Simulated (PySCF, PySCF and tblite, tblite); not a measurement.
**BrCH2CH2CH2F (C3H6BrF): conformers and averaged spectra**

Aim: find the conformers of BrCH2CH2CH2F (C3H6BrF) (`FCCCBr`), weigh them, and average their properties.

Programs: PySCF 2.14.0 with density-fitted response routines of our own, and tblite 0.8.0. All values are computed, except where a source is named. Atoms count from 0 throughout.

## Step 1: The starting structure

11 atoms, charge 0, multiplicity 1; geometry from: MMFF94s geometry.

Bonds of the start (Å): C1–C2 1.53, C1–H5 1.09, C1–H6 1.10, C2–C3 1.50, C2–H7 1.09, C2–H8 1.10, C3–Br4 1.94, C3–H10 1.10, C3–H9 1.11, F0–C1 1.37.

## Step 2: GFN2-xTB relaxation, conformer 1

What the job is given:

```
{"job": {"xc": "GFN2-xTB", "basis": "xTB", "kind": "relax"}, "charge": 0, "multiplicity": 1}
F     -1.584000     0.002100     1.192500
C     -1.122900     0.650700     0.082000
C     -0.096800    -0.254900    -0.596500
C      1.085300    -0.568300     0.275100
Br     2.296900     0.943200     0.411300
H     -1.972900     0.846300    -0.569600
H     -0.690300     1.604200     0.404800
H     -0.600700    -1.189900    -0.843800
H      0.219700     0.204200    -1.540700
H      0.795000    -0.845600     1.308100
H      1.676100    -1.389200    -0.149200
```

On the command line:

```sh
$ OMP_NUM_THREADS=1 python ens_run.py task.json out
```

One launch serves the whole session.

The program printed:

```text
step      E/eV     max force
  0    -497.90176    0.832
  1    -497.91671    0.180
  2    -497.91875    0.154
  3    -497.92314    0.173
  4    -497.92462    0.109
  5    -497.92564    0.082
  6    -497.92627    0.070
  7    -497.92695    0.082
  8    -497.92749    0.069
  9    -497.92795    0.060
 10    -497.92837    0.062
 11    -497.92882    0.071
 12    -497.92922    0.064
 13    -497.92954    0.050
 14    -497.92980    0.050
 15    -497.93011    0.051
 16    -497.93050    0.067
 17    -497.93094    0.066
 18    -497.93133    0.054
 19    -497.93165    0.049
 20    -497.93188    0.037
 21    -497.93188    0.037
 22    -497.93197    0.027
 23    -497.93211    0.027
 24    -497.93218    0.026
 25    -497.93229    0.029
 26    -497.93235    0.026
 27    -497.93242    0.023
 28    -497.93250    0.027
 29    -497.93259    0.027
 30    -497.93268    0.025
 31    -497.93275    0.020
 32    -497.93283    0.023
 33    -497.93290    0.025
 34    -497.93296    0.017
 35    -497.93299    0.016
 36    -497.93301    0.014
 37    -497.93305    0.018
 38    -497.93308    0.018
 39    -497.93311    0.015
 40    -497.93313    0.014
 41    -497.93316    0.018
 42    -497.93319    0.020
 43    -497.93322    0.014
 44    -497.93324    0.010
 45    -497.93325    0.011
 46    -497.93327    0.011
 47    -497.93328    0.012
 48    -497.93329    0.008
 49    -497.93330    0.008
 50    -497.93331    0.007
 51    -497.93331    0.007
 52    -497.93332    0.006
 53    -497.93332    0.007
 54    -497.93332    0.006
 55    -497.93333    0.004
```

Gain 0.032 eV; displacement 0.07 Å root mean square.

GFN2-xTB relaxation, conformer 2:

What the job is given:

```
{"job": {"xc": "GFN2-xTB", "basis": "xTB", "kind": "relax"}, "charge": 0, "multiplicity": 1}
F     -1.455200     1.371400     0.000000
C     -1.343600     0.030700     0.109800
C      0.011200    -0.402000    -0.444300
C      1.138800     0.273100     0.297200
Br     2.843700    -0.353900    -0.397700
H     -1.437100    -0.233500     1.175700
H     -2.160600    -0.435200    -0.435200
H      0.095100    -1.485200    -0.391600
H      0.054900    -0.119800    -1.505300
H      1.126000     1.352200     0.198800
H      1.132200     0.004800     1.366500
```

The program printed:

```text
step      E/eV     max force
  0    -497.89445    0.920
  1    -497.91300    0.198
  2    -497.91459    0.161
  3    -497.91769    0.141
  4    -497.91879    0.101
  5    -497.91951    0.053
  6    -497.91985    0.052
  7    -497.92016    0.062
  8    -497.92038    0.042
  9    -497.92054    0.036
 10    -497.92054    0.036
 11    -497.92060    0.028
 12    -497.92069    0.019
 13    -497.92071    0.016
 14    -497.92077    0.012
 15    -497.92080    0.012
 16    -497.92082    0.015
 17    -497.92084    0.014
 18    -497.92087    0.017
 19    -497.92090    0.016
 20    -497.92093    0.016
 21    -497.92096    0.017
 22    -497.92099    0.016
 23    -497.92101    0.015
 24    -497.92103    0.017
 25    -497.92107    0.021
 26    -497.92111    0.022
 27    -497.92116    0.018
 28    -497.92120    0.014
 29    -497.92122    0.011
 30    -497.92124    0.009
 31    -497.92125    0.008
 32    -497.92125    0.010
 33    -497.92127    0.014
 34    -497.92128    0.013
 35    -497.92129    0.008
 36    -497.92130    0.008
 37    -497.92131    0.009
 38    -497.92132    0.013
 39    -497.92133    0.011
 40    -497.92135    0.009
 41    -497.92135    0.005
 42    -497.92136    0.006
 43    -497.92136    0.005
 44    -497.92136    0.004
```

Relaxing gained 0.027 eV and moved the atoms by 0.03 Å on average (rms).

**GFN2-xTB relaxation, conformer 3**

What the job is given:

```
{"job": {"xc": "GFN2-xTB", "basis": "xTB", "kind": "relax"}, "charge": 0, "multiplicity": 1}
F      2.384200    -0.105800    -0.398800
C      1.211100     0.367700     0.131800
C      0.081100    -0.493800    -0.374700
C     -1.264700    -0.135100     0.240200
Br    -1.929400     1.564300    -0.395100
H      1.300200     0.297000     1.227200
H      1.117500     1.416200    -0.149400
H      0.035900    -0.410200    -1.467000
H      0.309700    -1.542600    -0.158000
H     -2.029200    -0.880400    -0.019100
H     -1.211000    -0.074700     1.336800
```

The program printed:

```text
step      E/eV     max force
  0    -497.88709    0.631
  1    -497.89923    0.245
  2    -497.90210    0.126
  3    -497.90378    0.103
  4    -497.90532    0.134
  5    -497.90620    0.095
  6    -497.90674    0.054
  7    -497.90713    0.062
  8    -497.90749    0.070
  9    -497.90787    0.074
 10    -497.90831    0.064
 11    -497.90882    0.065
 12    -497.90934    0.059
 13    -497.90976    0.060
 14    -497.91010    0.058
 15    -497.91046    0.063
 16    -497.91086    0.069
 17    -497.91129    0.073
 18    -497.91166    0.059
 19    -497.91190    0.040
 20    -497.91190    0.040
 21    -497.91199    0.027
 22    -497.91215    0.025
 23    -497.91220    0.027
 24    -497.91234    0.029
 25    -497.91244    0.036
 26    -497.91258    0.038
 27    -497.91270    0.030
 28    -497.91284    0.032
 29    -497.91297    0.033
 30    -497.91310    0.031
 31    -497.91319    0.027
 32    -497.91325    0.022
 33    -497.91331    0.022
 34    -497.91337    0.023
 35    -497.91343    0.025
 36    -497.91348    0.019
 37    -497.91352    0.018
 38    -497.91356    0.019
 39    -497.91361    0.022
 40    -497.91366    0.020
 41    -497.91371    0.021
 42    -497.91375    0.025
 43    -497.91380    0.027
 44    -497.91384    0.024
 45    -497.91388    0.021
 46    -497.91392    0.017
 47    -497.91396    0.019
 48    -497.91399    0.015
 49    -497.91402    0.015
 50    -497.91403    0.010
 51    -497.91404    0.008
 52    -497.91405    0.007
 53    -497.91405    0.008
 54    -497.91406    0.007
 55    -497.91406    0.005
 56    -497.91407    0.006
 57    -497.91407    0.009
 58    -497.91408    0.016
 59    -497.91410    0.018
 60    -497.91411    0.012
 61    -497.91413    0.012
 62    -497.91414    0.014
 63    -497.91415    0.014
 64    -497.91417    0.013
 65    -497.91418    0.008
 66    -497.91419    0.006
 67    -497.91419    0.009
 68    -497.91420    0.011
 69    -497.91420    0.007
 70    -497.91421    0.005
 71    -497.91421    0.005
 72    -497.91421    0.005
 73    -497.91421    0.004
```

Relaxing gained 0.027 eV and moved the atoms by 0.08 Å on average (rms).

## Step 3: GFN2-xTB relaxation, conformer 4

What the job is given:

```
{"job": {"xc": "GFN2-xTB", "basis": "xTB", "kind": "relax"}, "charge": 0, "multiplicity": 1}
F     -2.305500    -0.639800     0.411100
C     -1.310400    -0.003600    -0.257500
C      0.012100    -0.333000     0.451500
C      1.166800     0.354200    -0.253900
Br     2.825900    -0.089100     0.680900
H     -1.314000    -0.362400    -1.285600
H     -1.514100     1.068700    -0.240900
H     -0.055800    -0.010900     1.501500
H      0.145100    -1.420700     0.471200
H      1.280200     0.004500    -1.273300
H      1.075200     1.434600    -0.231000
```

The program printed:

```text
step      E/eV     max force
  0    -497.85237    0.688
  1    -497.86342    0.227
  2    -497.86595    0.159
  3    -497.86821    0.168
  4    -497.87041    0.153
  5    -497.87140    0.071
  6    -497.87178    0.042
  7    -497.87197    0.029
  8    -497.87197    0.029
  9    -497.87204    0.027
 10    -497.87213    0.022
 11    -497.87218    0.023
 12    -497.87224    0.015
 13    -497.87226    0.014
 14    -497.87228    0.013
 15    -497.87231    0.017
 16    -497.87233    0.013
 17    -497.87235    0.010
 18    -497.87236    0.008
 19    -497.87237    0.009
 20    -497.87238    0.012
 21    -497.87239    0.012
 22    -497.87241    0.009
 23    -497.87241    0.008
 24    -497.87242    0.005
 25    -497.87242    0.005
 26    -497.87243    0.006
 27    -497.87243    0.007
 28    -497.87243    0.004
 29    -497.87243    0.002
```

Relaxing gained 0.020 eV and moved the atoms by 0.02 Å on average (rms).

## Step 4: DFT optimisation, start 1: PBE0-D3(BJ)/def2-SVP

What the job is given:

```
{"job": {"kind": "geom", "xc": "PBE0", "basis": "def2-SVP", "d3": "d3bj", "grid": 1, "maxiter": 40}, "charge": 0, "multiplicity": 1}
F     -1.655167     0.027950     1.177277
C     -1.101502     0.649817     0.083757
C     -0.117888    -0.288151    -0.602570
C      1.095681    -0.575412     0.264303
Br     2.234020     1.005404     0.440641
H     -1.928488     0.915092    -0.581599
H     -0.609541     1.557204     0.449534
H     -0.622886    -1.235762    -0.808230
H      0.186264     0.155806    -1.552006
H      0.801243    -0.858510     1.274141
H      1.723687    -1.350768    -0.171211
```

The program printed:

```text
step      E/eV     max force
  0    -75944.89005   0.9825
  1    -75944.91900   0.3033
  2    -75944.91901   0.1696
  3    -75944.92193   0.0185
```

Wall time 22 s (1 thread of Arm Neoverse V1, shared host); peak memory 0.48 GiB.

Gain 0.032 eV; displacement 0.07 Å root mean square.

## Step 5: DFT optimisation, start 2: PBE0-D3(BJ)/def2-SVP

What the job is given:

```
{"job": {"kind": "geom", "xc": "PBE0", "basis": "def2-SVP", "d3": "d3bj", "grid": 1, "maxiter": 40}, "charge": 0, "multiplicity": 1}
F     -1.506142     1.383424    -0.030922
C     -1.337520     0.028147     0.113215
C      0.008028    -0.400541    -0.457520
C      1.147205     0.249518     0.308880
Br     2.872839    -0.329703    -0.394486
H     -1.409746    -0.183232     1.185455
H     -2.163946    -0.451311    -0.419971
H      0.079467    -1.488200    -0.396900
H      0.060150    -0.109571    -1.509161
H      1.119531     1.334195     0.213267
H      1.135559    -0.030056     1.362179
```

The program printed:

```text
step      E/eV     max force
  0    -75944.85228   0.8735
  1    -75944.87477   0.1711
  2    -75944.87582   0.0806
  3    -75944.87668   0.0334
  4    -75944.87679   0.0055
```

It took 26 s on 1 thread of Arm Neoverse V1, shared host; peak memory 0.46 GiB.

Relaxing gained 0.025 eV and moved the atoms by 0.03 Å on average (rms).

## Step 6: DFT optimisation, start 3: PBE0-D3(BJ)/def2-SVP

What the job is given:

```
{"job": {"kind": "geom", "xc": "PBE0", "basis": "def2-SVP", "d3": "d3bj", "grid": 1, "maxiter": 40}, "charge": 0, "multiplicity": 1}
F      2.402400    -0.070707    -0.359615
C      1.199266     0.379138     0.119066
C      0.076346    -0.525943    -0.375619
C     -1.260386    -0.163550     0.239018
Br    -1.835194     1.632368    -0.282930
H      1.270534     0.369144     1.212781
H      1.079016     1.406936    -0.238789
H      0.023508    -0.466744    -1.465241
H      0.312680    -1.558927    -0.104827
H     -2.046055    -0.838110    -0.097526
H     -1.216691    -0.160934     1.327718
```

The program printed:

```text
step      E/eV     max force
  0    -75944.83451   0.8992
  1    -75944.86044   0.1466
  2    -75944.86126   0.0411
  3    -75944.86141   0.0276
  4    -75944.86141   0.0033
```

Wall time 26 s (1 thread of Arm Neoverse V1, shared host); peak memory 0.46 GiB.

Gain 0.027 eV; displacement 0.03 Å root mean square.

## Step 7: DFT optimisation, start 4: PBE0-D3(BJ)/def2-SVP

What the job is given:

```
{"job": {"kind": "geom", "xc": "PBE0", "basis": "def2-SVP", "d3": "d3bj", "grid": 1, "maxiter": 40}, "charge": 0, "multiplicity": 1}
F     -2.344340    -0.627675     0.392106
C     -1.304042    -0.008078    -0.249060
C      0.007053    -0.335334     0.457719
C      1.170470     0.343131    -0.239843
Br     2.852281    -0.071578     0.661252
H     -1.307974    -0.370813    -1.282901
H     -1.515960     1.066673    -0.231026
H     -0.056415    -0.002923     1.496687
H      0.148346    -1.418806     0.460799
H      1.281607    -0.000371    -1.267989
H      1.074399     1.428447    -0.223708
```

The program printed:

```text
step      E/eV     max force
  0    -75944.79272   0.7751
  1    -75944.81367   0.1594
  2    -75944.81434   0.0110
```

Run time: 16 s. Hardware: 1 thread of Arm Neoverse V1, shared host; peak memory 0.46 GiB.

Relaxing gained 0.022 eV and moved the atoms by 0.01 Å on average (rms).

## Step 8: Shieldings, conformer 1: B97-2/pcSseg-2

What the job is given:

```
{"job": {"xc": "B97-2", "basis": "pcSseg-2", "kind": "nmr", "pop": true}, "charge": 0, "multiplicity": 1}
F     -1.572925     0.075245     1.240740
C     -1.110669     0.654497     0.080895
C     -0.120317    -0.268681    -0.588588
C      1.093143    -0.581904     0.259541
Br     2.229178     0.978643     0.537890
H     -1.970453     0.849220    -0.581996
H     -0.636414     1.617237     0.338632
H     -0.626402    -1.224796    -0.810250
H      0.186931     0.164552    -1.553950
H      0.797895    -0.923741     1.259755
H      1.735455    -1.337602    -0.208632
```

The program printed:

```text
coarse grid: 43008 points
cycle   1  E = -2792.6205603600  dE = -9.314e-01  |g| = 9.470e-01  |ddm| = 2.208e+00
cycle   2  E = -2792.5889417663  dE =  3.162e-02  |g| = 8.338e-01  |ddm| = 7.628e-01
cycle   3  E = -2792.6604212850  dE = -7.148e-02  |g| = 2.684e-01  |ddm| = 5.851e-01
cycle   4  E = -2792.6704636351  dE = -1.004e-02  |g| = 5.080e-02  |ddm| = 1.445e-01
cycle   5  E = -2792.6707204287  dE = -2.568e-04  |g| = 9.706e-03  |ddm| = 2.748e-02
cycle   6  E = -2792.6707402737  dE = -1.985e-05  |g| = 1.828e-03  |ddm| = 8.832e-03
cycle   7  E = -2792.6707410259  dE = -7.521e-07  |g| = 6.651e-04  |ddm| = 2.155e-03
final grid: 90536 points
cycle   8  E = -2792.6707621912  dE =  4.544e-08  |g| = 9.744e-04  |ddm| = 4.707e-03
cycle   9  E = -2792.6707618181  dE =  3.732e-07  |g| = 1.551e-03  |ddm| = 1.855e-03
cycle  10  E = -2792.6707624445  dE = -6.265e-07  |g| = 8.138e-05  |ddm| = 1.125e-03
cycle  11  E = -2792.6707624451  dE = -5.430e-10  |g| = 7.041e-06  |ddm| = 4.016e-05
converged SCF energy = -2792.6707624451

GIAO shielding tensors (ppm)
atom      isotropic    diamagn.    paramagn.     s11        s22        s33       span
  0 F      423.444     468.036     -44.592    382.390    432.278    455.665     73.274
  1 C      102.000     237.430    -135.430     65.257     78.989    161.755     96.498
  2 C      145.452     243.590     -98.138    138.061    145.246    153.048     14.987
  3 C      141.838     239.313     -97.476    105.024    142.950    177.539     72.515
  4 Br    2373.475    3124.772    -751.297   1876.143   2222.476   3021.806   1145.663
  5 H       27.002      28.060      -1.058     22.606     27.023     31.377      8.770
  6 H       26.450      29.029      -2.579     22.421     28.228     28.700      6.279
  7 H       29.130      29.834      -0.704     24.351     27.116     35.923     11.573
  8 H       29.773      29.938      -0.166     25.055     29.065     35.198     10.142
  9 H       27.582      28.756      -1.174     21.810     26.579     34.355     12.545
 10 H       27.859      27.689       0.170     20.363     27.291     35.923     15.560
```

Wall time 38 s (1 thread of Arm Neoverse V1, shared host); peak memory 1.2 GiB.

Key values: HOMO -7.71 eV, LUMO -0.08 eV; dipole 2.19 D.

## Step 9: Single-point energy, conformer 1: PBE0/def2-TZVP

The job, as its differences from that of step 8:

```diff
@@ -1,2 +1,2 @@
-{"job": {"xc": "B97-2", "basis": "pcSseg-2", "kind": "nmr", "pop": true}, "charge": 0, "multiplicity": 1}
+{"job": {"xc": "PBE0", "basis": "def2-TZVP", "kind": "sp"}, "charge": 0, "multiplicity": 1}
 F     -1.572925     0.075245     1.240740
```

The program printed:

```text
coarse grid: 43008 points
cycle   1  E = -2791.4397956763  dE = -7.041e-01  |g| = 5.184e-01  |ddm| = 2.384e+00
cycle   2  E = -2791.4158564230  dE =  2.394e-02  |g| = 6.643e-01  |ddm| = 8.111e-01
cycle   3  E = -2791.4781110013  dE = -6.225e-02  |g| = 9.180e-02  |ddm| = 5.058e-01
cycle   4  E = -2791.4791864514  dE = -1.075e-03  |g| = 2.022e-02  |ddm| = 6.327e-02
cycle   5  E = -2791.4792587289  dE = -7.228e-05  |g| = 7.562e-03  |ddm| = 1.893e-02
cycle   6  E = -2791.4792722128  dE = -1.348e-05  |g| = 8.546e-04  |ddm| = 6.413e-03
cycle   7  E = -2791.4792723477  dE = -1.349e-07  |g| = 5.059e-04  |ddm| = 1.192e-03
final grid: 90536 points
cycle   8  E = -2791.4792949079  dE =  3.281e-08  |g| = 7.932e-04  |ddm| = 4.186e-03
cycle   9  E = -2791.4792946874  dE =  2.205e-07  |g| = 1.228e-03  |ddm| = 1.475e-03
cycle  10  E = -2791.4792950694  dE = -3.820e-07  |g| = 2.306e-05  |ddm| = 8.768e-04
cycle  11  E = -2791.4792950695  dE = -1.014e-10  |g| = 7.176e-06  |ddm| = 2.241e-05
converged SCF energy = -2791.4792950695
```

Wall time 8.9 s (1 thread of Arm Neoverse V1, shared host); peak memory 0.85 GiB.

This run: HOMO -7.95 eV, LUMO 0.08 eV; dipole 2.17 D.

## Step 10: Shieldings, conformer 2: B97-2/pcSseg-2

What the job is given:

```
{"job": {"xc": "B97-2", "basis": "pcSseg-2", "kind": "nmr", "pop": false}, "charge": 0, "multiplicity": 1}
F     -1.475539     1.407165    -0.020445
C     -1.339471     0.045329     0.104667
C      0.000295    -0.400517    -0.437749
C      1.151678     0.244463     0.302817
Br     2.870628    -0.292862    -0.422629
H     -1.442539    -0.213954     1.173732
H     -2.160096    -0.441620    -0.448613
H      0.065694    -1.498141    -0.362728
H      0.060357    -0.147955    -1.508566
H      1.108171     1.338154     0.228744
H      1.166247    -0.037394     1.364805
```

The program printed:

```text
coarse grid: 43008 points
cycle   1  E = -2792.6195870424  dE = -9.272e-01  |g| = 9.491e-01  |ddm| = 2.210e+00
cycle   2  E = -2792.5868325521  dE =  3.275e-02  |g| = 8.400e-01  |ddm| = 7.991e-01
cycle   3  E = -2792.6599328470  dE = -7.310e-02  |g| = 2.680e-01  |ddm| = 6.113e-01
cycle   4  E = -2792.6699461617  dE = -1.001e-02  |g| = 5.130e-02  |ddm| = 1.438e-01
cycle   5  E = -2792.6701965255  dE = -2.504e-04  |g| = 9.795e-03  |ddm| = 2.532e-02
cycle   6  E = -2792.6702163792  dE = -1.985e-05  |g| = 1.796e-03  |ddm| = 8.705e-03
cycle   7  E = -2792.6702170724  dE = -6.933e-07  |g| = 8.044e-04  |ddm| = 2.226e-03
final grid: 90536 points
cycle   8  E = -2792.6701991787  dE =  1.715e-07  |g| = 1.202e-03  |ddm| = 3.080e-03
cycle   9  E = -2792.6701986211  dE =  5.577e-07  |g| = 1.905e-03  |ddm| = 2.330e-03
cycle  10  E = -2792.6701995571  dE = -9.360e-07  |g| = 9.463e-05  |ddm| = 1.406e-03
cycle  11  E = -2792.6701995578  dE = -7.403e-10  |g| = 5.825e-06  |ddm| = 4.665e-05
converged SCF energy = -2792.6701995578

GIAO shielding tensors (ppm)
atom      isotropic    diamagn.    paramagn.     s11        s22        s33       span
  0 F      418.016     468.193     -50.177    380.475    423.890    449.683     69.208
  1 C       98.555     237.312    -138.757     62.648     81.087    151.931     89.283
  2 C      143.002     243.740    -100.738    123.438    137.784    167.784     44.345
  3 C      142.064     240.689     -98.625    109.778    142.604    173.811     64.033
  4 Br    2314.182    3123.660    -809.478   1846.994   2068.526   3027.027   1180.032
  5 H       27.158      29.272      -2.113     22.908     27.533     31.034      8.126
  6 H       26.865      27.886      -1.021     22.510     27.077     31.008      8.498
  7 H       29.635      30.176      -0.540     24.949     30.112     33.845      8.896
  8 H       29.071      30.039      -0.968     24.338     29.674     33.201      8.863
  9 H       27.689      28.892      -1.203     20.485     27.926     34.656     14.171
 10 H       28.181      29.093      -0.912     21.202     28.180     35.162     13.960
```

Wall time 35 s (1 thread of Arm Neoverse V1, shared host); peak memory 1.2 GiB.

Key values: HOMO -7.70 eV, LUMO -0.18 eV; dipole 2.14 D.

## Step 11: Single-point energy, conformer 2: PBE0/def2-TZVP

The job, as its differences from that of step 10:

```diff
@@ -1,2 +1,2 @@
-{"job": {"xc": "B97-2", "basis": "pcSseg-2", "kind": "nmr", "pop": false}, "charge": 0, "multiplicity": 1}
+{"job": {"xc": "PBE0", "basis": "def2-TZVP", "kind": "sp"}, "charge": 0, "multiplicity": 1}
 F     -1.475539     1.407165    -0.020445
```

The program printed:

```text
coarse grid: 43008 points
cycle   1  E = -2791.4384765403  dE = -6.999e-01  |g| = 5.218e-01  |ddm| = 2.392e+00
cycle   2  E = -2791.4133683995  dE =  2.511e-02  |g| = 6.715e-01  |ddm| = 8.708e-01
cycle   3  E = -2791.4772771606  dE = -6.391e-02  |g| = 9.144e-02  |ddm| = 5.466e-01
cycle   4  E = -2791.4783228655  dE = -1.046e-03  |g| = 2.036e-02  |ddm| = 6.110e-02
cycle   5  E = -2791.4783950050  dE = -7.214e-05  |g| = 7.459e-03  |ddm| = 1.791e-02
cycle   6  E = -2791.4784082452  dE = -1.324e-05  |g| = 9.236e-04  |ddm| = 6.175e-03
cycle   7  E = -2791.4784084007  dE = -1.555e-07  |g| = 5.551e-04  |ddm| = 1.276e-03
final grid: 90536 points
cycle   8  E = -2791.4783996565  dE =  7.695e-08  |g| = 8.532e-04  |ddm| = 2.709e-03
cycle   9  E = -2791.4783994071  dE =  2.494e-07  |g| = 1.310e-03  |ddm| = 1.613e-03
cycle  10  E = -2791.4783998418  dE = -4.347e-07  |g| = 3.261e-05  |ddm| = 9.680e-04
cycle  11  E = -2791.4783998420  dE = -1.874e-10  |g| = 4.582e-06  |ddm| = 2.469e-05
converged SCF energy = -2791.4783998420
```

Run time: 8.5 s. Hardware: 1 thread of Arm Neoverse V1, shared host; peak memory 0.84 GiB.

This run: HOMO -7.94 eV, LUMO -0.02 eV; dipole 2.10 D.

[end of part 1 of 2]
